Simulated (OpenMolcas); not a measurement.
**CH6FNSn (SMILES [CH3][SnH]([NH2])[F]), step by step**

Wanted: a single-point energy (HF/ANO-RCC-MB), then a single-point energy (CASSCF(2,2)/ANO-RCC-VDZP), then an energy scan (CASPT2(2,2)/ANO-RCC-VDZP), then an energy scan (SC-NEVPT2(2,2)/ANO-RCC-VDZP), then an energy scan (MC-PDFT[tPBE](2,2)/ANO-RCC-VDZP) of CH6FNSn. 

Program for the calculation: OpenMolcas 26.06.

## (1) The structure to begin with

CH6FNSn has 10 atoms, charge 0, and is taken as a singlet. As SMILES, `[CH3][SnH]([NH2])[F]`. Geometry: relaxed at PBE0-D4/def2-TZVP. This is one conformer, not always the lowest.

Bond lengths: C1–Sn2 2.121 Å, Sn2–N3 2.000 Å, Sn2–F4 1.931 Å, C1–H5 1.090 Å, C1–H6 1.090 Å, C1–H7 1.089 Å, Sn2–H8 1.704 Å, N3–H9 1.008 Å, N3–H10 1.008 Å. Some angles: C1–Sn2–N3 111.9°, C1–Sn2–F4 103.5°, N3–Sn2–F4 105.0°, C1–Sn2–H8 120.3°, N3–Sn2–H8 111.0°, F4–Sn2–H8 103.2°, Sn2–C1–H5 108.9°, Sn2–C1–H6 110.7°, Sn2–C1–H7 109.4°, Sn2–N3–H9 117.9°.

## (2) The energy at HF/ANO-RCC-MB (DKH2) (run 1)

File mol.xyz:

```xyz
10

C     -1.023300     1.186900     0.305600
Sn    -0.012600    -0.424100    -0.632800
N      1.522200    -1.085200     0.465800
F     -1.308600    -1.855400    -0.593400
H     -1.191500     0.935400     1.352900
H     -0.432400     2.100700     0.242800
H     -1.985300     1.342500    -0.181300
H      0.413300    -0.329300    -2.280300
H      1.719700    -0.610700     1.333200
H      2.381600    -1.312000    -0.009700
```

File step1.input:

```
&GATEWAY
  Coord=mol.xyz
  Basis=ANO-RCC-MB
  Group=NoSym

&SEWARD

&SCF
  PrOrbitals=0

&LOCALISATION
  Occupied
  Freeze
  Pipek-Mezey

&LOCALISATION
  FileOrb=$Project.LocOrb
  Virtual
  Pipek-Mezey
```

Command:

```sh
export MOLCAS_MEM=1860
pymolcas step1.input > step1.log
```

Log, shortened:

```text
--- Start Module: gateway ---
[...]
--- Stop Module: gateway /rc=_RC_ALL_IS_WELL_ ---
[...]
      Basis functions           48
[...]
       Convergence after  11 Iterations
[...]
::    Total SCF energy                              -6367.6421772194
[...]
      Total spin, S                                     0.0000000000
[...]
      Total electronic charge=   78.000000
      Total            charge=   -0.000000
[...]
      Dipole Moment (debye):
      Origin of the operator (angstrom)=   -0.0961   -0.4967   -0.4475
                   X=  2.4531E+00               Y=  3.4631E+00               Z=  2.7206E-01           Total=  4.2526E+00
      Quadrupole Moment (debye*angstrom):
[...]
--- Start Module: localisation ---
[...]
--- Stop Module: localisation /rc=_RC_ALL_IS_WELL_ ---
--- Start Module: localisation ---
[...]
--- Stop Module: localisation /rc=_RC_ALL_IS_WELL_ ---
[...]
```

Run time: 14 s. Hardware: 1 thread of Intel Xeon Platinum 8259CL at 2.50GHz (Skylake/Cascade Lake), shared host; peak memory 0.41 GiB.

## (3) The energy at CASSCF(2,2)/ANO-RCC-VDZP (DKH2, RICD fitting) (run 2)

mol.xyz is that of step 2.

File step2.input:

```
* CH6FNSn CASSCF
>>> EXPORT MOLCAS_PRINT=2

&gateway
  coord = mol.xyz
  basis = ANO-RCC-MB
  group = NoSym

&seward

&rasscf
  fileorb = $CurrDir/step1.LocOrb
  alter = 2
  1 30 39
  1 40 43
  spin = 1
  nactel = 2 0 0
  inactive = 38
  ras2 = 2
  orblisting = Nothing
>>> COPY $Project.RunFile RUNFIL1
>>> COPY $Project.RasOrb INPORB

&gateway
  coord = mol.xyz
  basis = ANO-RCC-VDZP
  group = NoSym
  ricd

&seward
>>> COPY $Project.RunFile RUNFIL2

&expbas

&rasscf
  fileorb = $Project.ExpOrb
  spin = 1
  nactel = 2 0 0
  inactive = 38
  ras2 = 2
  orblisting = Nothing
  orbappear = Compact
```

Command:

```sh
export MOLCAS_MEM=1860
pymolcas step2.input > step2.log
```

Log, shortened:

```text
--- Start Module: gateway ---
[...]
      Basis functions           48
[...]
      Number of active orbitals                  2
[...]
      Spin quantum number                      0.0
[...]
      Active orbitals                            2
[...]
      Number of CSFs                             3
[...]
      Number of root(s) required                 1
[...]
      Convergence after  9 iterations
[...]
      printout of CI-coefficients larger than  0.05 for root  1
      energy=   -6367.657762
      conf/sym  11     Coeff  Weight
             1  20   0.99199 0.98405
             3  02  -0.12630 0.01595
      Natural orbitals and occupation numbers for root  1
      sym 1:   1.968099   0.031901
      ************************************************************************************************************************
      *                                                    Final results                                                     *
[...]
::    RASSCF root number  1 Total energy:  -6367.65776169
[...]
      Basis functions          115
[...]
      Convergence after 13 iterations
[...]
::    RASSCF root number  1 Total energy:  -6367.94661008
[...]
      Total electronic charge=   78.000000
      Total            charge=   -0.000000
[...]
```

It took 50 s on 1 thread of Intel Xeon Platinum 8259CL at 2.50GHz (Skylake/Cascade Lake), shared host; peak memory 0.41 GiB.

## (4) The energy along one coordinate at CASPT2(2,2)/ANO-RCC-VDZP (DKH2, RICD fitting, ipea shift 0.25 Eh, pt2 variant SS) (run 3)

File step3.input:

```
>>> COPY $CurrDir/step2.RasOrb $Project.RasOrb
>>> ForEach K in (1, 2, 3, 4, 5, 6, 7, 8, 9)

&GATEWAY
  Coord
  $CurrDir/point$K.xyz
  Basis
  ANO-RCC-VDZP
  Group
  NoSym
  RICD

&SEWARD

&RASSCF
  FileOrb
  $Project.RasOrb
  Spin
  1
  Nactel
  2 0 0
  Inactive
  38
  Ras2
  2
  OrbListing
  Nothing
  OrbAppear
  Compact

&CASPT2
  Imaginary
  0.2
  Frozen
  21
>>> EndDo
```

Command:

```sh
export MOLCAS_MEM=1860
pymolcas step3.input > step3.log
```

Log:

```text
--- Start Module: gateway ---

                                              &GATEWAY

                       available to each process: 1.9 GB of memory, 1 thread

++    Symmetry information:
      ---------------------

                    Character Table for C1

                             E
                    a        1  x, y, xy, Rz, z, xz, Ry, yz, Rx, I
--

++    Basis set information:
      ----------------------

      Basis set label: C.ANO-RCC...3S2P1D.

      Electronic valence basis set:
      ------------------
      Associated Effective Charge   6.000000 au
      Associated Actual Charge      6.000000 au
      Nuclear Model: Point charge

      Shell  nPrim  nBasis  Cartesian Spherical Contaminant
         s      14       3        X
         p       9       2        X
         d       4       1                 X

      Basis set label: SN.ANO-RCC...6S5P3D1F.

      Electronic valence basis set:
      ------------------
      Associated Effective Charge  50.000000 au
      Associated Actual Charge     50.000000 au
      Nuclear Model: Point charge

      Shell  nPrim  nBasis  Cartesian Spherical Contaminant
         s      22       6        X
         p      19       5        X
         d      13       3                 X
         f       5       1                 X

      Basis set label: N.ANO-RCC...3S2P1D.

      Electronic valence basis set:
      ------------------
      Associated Effective Charge   7.000000 au
      Associated Actual Charge      7.000000 au
      Nuclear Model: Point charge

      Shell  nPrim  nBasis  Cartesian Spherical Contaminant
         s      14       3        X
         p       9       2        X
         d       4       1                 X

      Basis set label: F.ANO-RCC...3S2P1D.

      Electronic valence basis set:
      ------------------
      Associated Effective Charge   9.000000 au
      Associated Actual Charge      9.000000 au
      Nuclear Model: Point charge

      Shell  nPrim  nBasis  Cartesian Spherical Contaminant
         s      14       3        X
         p       9       2        X
         d       4       1                 X

      Basis set label: H.ANO-RCC...2S1P.

      Electronic valence basis set:
      ------------------
      Associated Effective Charge   1.000000 au
      Associated Actual Charge      1.000000 au
      Nuclear Model: Point charge

      Shell  nPrim  nBasis  Cartesian Spherical Contaminant
         s       8       2        X
         p       4       1        X
--

++    Molecular structure info:
      -------------------------

                    ************************************************
                    **** Cartesian Coordinates / bohr, angstrom ****
                    ************************************************

     Center  Label                x              y              z                     x              y              z
        1      C1              -1.853336       2.260817       0.266408             -0.980743       1.196373       0.140977
        2      SN2              0.056611      -0.783531      -1.506911              0.029957      -0.414627      -0.797423
        3      N3               2.956962      -2.032829       0.569142              1.564757      -1.075727       0.301177
[... 6 lines of this table left out ...]
       10      H10              4.580993      -2.461419      -0.329423              2.424157      -1.302527      -0.174323

                    ***************************************
                    *    InterNuclear Distances / bohr    *
                    ***************************************

               1 C1            2 SN2           3 N3            4 F4            5 H5            6 H6
    1 C1       0.000000
    2 SN2      4.007570        0.000000
    3 N3       6.454922        3.779257        0.000000
    4 F4       6.019063        3.649564        5.894171        0.000000
[... 5 lines of this table left out ...]
   10 H10      8.003444        4.967074        1.904884        7.134452        8.382065        8.372334

               7 H7            8 H8            9 H9           10 H10
    7 H7       0.000000
    8 H8       6.578699        0.000000
    9 H9       8.416333        7.017065        0.000000
   10 H10      9.662699        5.801753        3.124234        0.000000

                    *******************************************
                    *    InterNuclear Distances / angstrom    *
                    *******************************************

               1 C1            2 SN2           3 N3            4 F4            5 H5            6 H6
    1 C1       0.000000
    2 SN2      2.120715        0.000000
    3 N3       3.415798        1.999897        0.000000
    4 F4       3.185151        1.931266        3.119061        0.000000
[... 5 lines of this table left out ...]
   10 H10      4.235240        2.628462        1.008021        3.775389        4.435598        4.430448

               7 H7            8 H8            9 H9           10 H10
    7 H7       0.000000
    8 H8       3.481297        0.000000
    9 H9       4.453732        3.713271        0.000000
   10 H10      5.113280        3.070156        1.653274        0.000000

                    **************************************
                    *    Valence Bond Angles / degree    *
                    **************************************
                          Atom centers                 Phi
                      5 H5       1 C1       6 H6       109.41
                      5 H5       1 C1       7 H7       109.03
                      6 H6       1 C1       7 H7       109.46
                      9 H9       3 N3      10 H10      110.16
--

[... 144 lines left out ...]
      Convergence after 10 iterations
[... 12 lines left out ...]
      conf/sym  11     Coeff  Weight
[... 14 lines left out ...]
      RASSCF energy for state  1                  -6367.93511871
[... 42 lines left out ...]
      Dipole Moment (debye):
[... 129 lines left out ...]
      Imaginary shift                            0.20
[... 50 lines left out ...]
      Total energy:           -6368.8860772508
[... 307 lines left out ...]
                                         RASSCF iterations: Energy and convergence statistics
[... 22 lines left out ...]
      energy=   -6367.946608
[... 11 lines left out ...]
++    Final optimization conditions:
[... 17 lines left out ...]
      Von Neumann Entropy (Root   1) =  0.10068
[... 116 lines left out ...]
 ###    WARNING: User changed nr of frozen orbitals.                         ###
[... 88 lines left out ...]
      Reference energy:       -6367.9466075065
[... 242 lines left out ...]
      Nuclear repulsion energy =  414.22595892
[... 90 lines left out ...]
      printout of CI-coefficients larger than  0.05 for root  1
[... 9 lines left out ...]
      *                                                    Final results                                                     *
[... 19 lines left out ...]
::    RASSCF root number  1 Total energy:  -6367.94177014
[... 105 lines left out ...]
      Spin density orbitals for root   1 are written to the SPDORB.1 file
[... 97 lines left out ...]
  FINAL CASPT2 RESULT:
[... 25 lines left out ...]
::    CASPT2 Root  1     Total energy:  -6368.88819122
[... 306 lines left out ...]
      Note: transformation to natural orbitals
[... 8 lines left out ...]
      Natural orbitals and occupation numbers for root  1
[... 20 lines left out ...]
      Final state energy(ies):
[... 107 lines left out ...]
      Natural orbitals for root   1 are written to the RASORB.1 file
[... 72 lines left out ...]
 Compute H0 matrices for state    1
[... 33 lines left out ...]
      Reference weight:           0.79968
[... 316 lines left out ...]
      Convergence after 10 iterations
[... 12 lines left out ...]
      conf/sym  11     Coeff  Weight
[... 14 lines left out ...]
      RASSCF energy for state  1                  -6367.89071092
[... 42 lines left out ...]
      Dipole Moment (debye):
[... 129 lines left out ...]
      Imaginary shift                            0.20
[... 49 lines left out ...]
      Total energy:           -6368.8336393494
[... 307 lines left out ...]
                                         RASSCF iterations: Energy and convergence statistics
[... 22 lines left out ...]
      energy=   -6367.860254
[... 11 lines left out ...]
++    Final optimization conditions:
[... 17 lines left out ...]
      Von Neumann Entropy (Root   1) =  0.57728
[... 115 lines left out ...]
 ###    WARNING: User changed nr of frozen orbitals.                         ###
[... 86 lines left out ...]
      Reference energy:       -6367.8602539810
[... 242 lines left out ...]
      Nuclear repulsion energy =  406.61470822
[... 90 lines left out ...]
      printout of CI-coefficients larger than  0.05 for root  1
[... 9 lines left out ...]
      *                                                    Final results                                                     *
[... 19 lines left out ...]
::    RASSCF root number  1 Total energy:  -6367.84084917
[... 104 lines left out ...]
      Spin density orbitals for root   1 are written to the SPDORB.1 file
[... 96 lines left out ...]
  FINAL CASPT2 RESULT:
[... 25 lines left out ...]
::    CASPT2 Root  1     Total energy:  -6368.78248671
[... 306 lines left out ...]
      Note: transformation to natural orbitals
[... 8 lines left out ...]
      Natural orbitals and occupation numbers for root  1
[... 20 lines left out ...]
      Final state energy(ies):
[... 106 lines left out ...]
      Natural orbitals for root   1 are written to the RASORB.1 file
[... 72 lines left out ...]
 Compute H0 matrices for state    1
[... 31 lines left out ...]
      Reference weight:           0.79949
[... 316 lines left out ...]
      Convergence after  9 iterations
[... 12 lines left out ...]
      conf/sym  11     Coeff  Weight
[... 14 lines left out ...]
      RASSCF energy for state  1                  -6367.83111050
[... 42 lines left out ...]
      Dipole Moment (debye):
[... 50 lines left out ...]
      NBO located      1.000 non-bonded electrons on atom SN2
      NBO located      1.000 non-bonded electrons on atom SN2
      NBO located      1.000 non-bonded electrons on atom SN2
      NBO located      1.000 non-bonded electrons on atom SN2
      NBO located      1.000 non-bonded electrons on atom SN2
      NBO located      1.000 non-bonded electrons on atom SN2
      NBO located      1.000 non-bonded electrons on atom SN2
      NBO located      1.000 non-bonded electrons on atom SN2
      NBO located      1.000 non-bonded electrons on atom SN2
      NBO located      1.000 non-bonded electrons on atom SN2
      NBO located      1.000 non-bonded electrons on atom SN2
      NBO located      1.000 non-bonded electrons on atom SN2
      NBO located      1.004 non-bonded electrons on atom N3
      NBO located      0.991 non-bonded electrons on atom N3
      NBO located      1.014 non-bonded electrons on atom F4
      NBO located      1.000 non-bonded electrons on atom F4
      NBO located      0.997 non-bonded electrons on atom F4
      The remaining   11.556 electrons are to be considered as diffuse
--

--

      Average orbitals are written to the RASORB file
      Natural orbitals for root   1 are written to the RASORB.1 file
      Spin density orbitals for root   1 are written to the SPDORB.1 file

--- Stop Module: rasscf /rc=_RC_ALL_IS_WELL_ ---
--- Module rasscf spent 9 seconds ---

--- Start Module: caspt2 ---

                                              &CASPT2

                       available to each process: 1.9 GB of memory, 1 thread

 ###############################################################################
 ###    WARNING: User changed nr of frozen orbitals.                         ###
 ###############################################################################

++    Wave function specifications:
      -----------------------------

      Number of closed shell electrons          34
      Number of electrons in active shells       2
      Max number of holes in RAS1 space          0
      Max number of electrons in RAS3 space      0
      Number of inactive orbitals               17
      Number of active orbitals                  2
      Number of secondary orbitals              75
      Spin quantum number                      0.0
      State symmetry                             1
      Number of CSFs                             3
      Number of CASSCF root(s) available         1
      CASPT2 state passed to geometry opt.       1
      A file JOBMIX will be created
      This is a CASSCF or RASSCF reference function
--

++    Orbital specifications:
      -----------------------

      Symmetry species                           1
                                                 a
      Frozen orbitals                           21
      Inactive orbitals                         17
      Active orbitals                            2
      Secondary orbitals                        75
      Deleted orbitals                           0
      Number of basis functions                115
--

++    CASPT2 specifications:
      ----------------------

      Type of calculation                        SS-CASPT2
      Fock operator                              state-specific
      IPEA shift                                 0.25
      Real shift                                 0.00
      Imaginary shift                            0.20
      The input orbitals will be transformed to quasi-canonical
--

--------------------------------------------------------------------------------
 Estimated memory requirements:
  POLY3 :                   250070
  RHS:                     1157444
  SIGMA :                  1122100
  PRPCTL:                        0
 Available workspace:    232482688

++ CASPT2 computation for group   1

********************************************************************************
 Multi-State initialization phase begins for group   1
--------------------------------------------------------------------------------
********************************************************************************
 Compute H0 matrices for state    1
--------------------------------------------------------------------------------
--------------------------------------------------------------------------------
 H0 matrices have been computed.

********************************************************************************
  CASPT2 EQUATION SOLUTION
--------------------------------------------------------------------------------

  Total nr of CASPT2 parameters:
   Before reduction:     1070906
   After  reduction:     1056337

 Variance of |WF0>:       4.3738397065

 The contributions to the second order correlation energy in atomic units.
-----------------------------------------------------------------------------------------------------------------------------
  IT.      VJTU        VJTI        ATVX        AIVX        VJAI        BVAT        BJAT        BJAI        TOTAL       RNORM
-----------------------------------------------------------------------------------------------------------------------------
   1    -0.000000   -0.000007   -0.000000   -0.002666   -0.018972   -0.000026   -0.035904   -0.879193   -0.936767    0.000549
   2    -0.000000   -0.000007   -0.000000   -0.002681   -0.018977   -0.000025   -0.035909   -0.879201   -0.936800    0.000063
   3    -0.000000   -0.000007   -0.000000   -0.002681   -0.018977   -0.000025   -0.035908   -0.879200   -0.936798    0.000005
-----------------------------------------------------------------------------------------------------------------------------

  FINAL CASPT2 RESULT:

      Reference energy:       -6367.8311104976
      E2 (Non-variational):      -0.9367976211
      Shift correction:          -0.0034178254
      E2 (Variational):          -0.9402154465
      Total energy:           -6368.7713259441
      Residual norm:              0.0000005698
      Reference weight:           0.79972

      Contributions to the CASPT2 correlation energy
      Active & Virtual Only:         -0.0000254814
      One Inactive Excited:          -0.0385887417
      Two Inactive Excited:          -0.8981833981

++ Denominators, etc.
--------------------------------------------------------------------------------------------------------------
 Report on small energy denominators, large coefficients, and large energy contributions.
CASE  SYMM ACTIVE-MIX  NON-ACTIVE INDICES          DENOMINATOR     RHS VALUE       COEFFICIENT     CONTRIBUTION
--

   (Skipping property calculation,
    use PROP keyword to activate)
--

  Total CASPT2 energies:
::    CASPT2 Root  1     Total energy:  -6368.77132594

  A NEW JOBIPH FILE NAMED 'JOBMIX' IS PREPARED.
********************************************************************************
--- Stop Module: caspt2 /rc=_RC_ALL_IS_WELL_ ---
--- Module caspt2 spent 3 seconds ---

>>> END FOREACH

.##################.
.# Happy landing! #.
.##################.

    Timing: Wall=343.36 User=323.05 System=20.07
```

It took 5.7 min on 1 thread of Intel Xeon Platinum 8259CL at 2.50GHz (Skylake/Cascade Lake), shared host; peak memory 0.37 GiB.

The scan, from its lowest point:

```
H8–Sn2 (Å)  energy (kJ/mol)
     1.534             23.4
     1.704              0.0
     1.875             17.8
     2.130             75.6
     2.471            161.1
     2.897            242.8
     3.409            295.4
     4.090            318.5
     5.113            324.7
```

(Continued in part 2 of 3.)
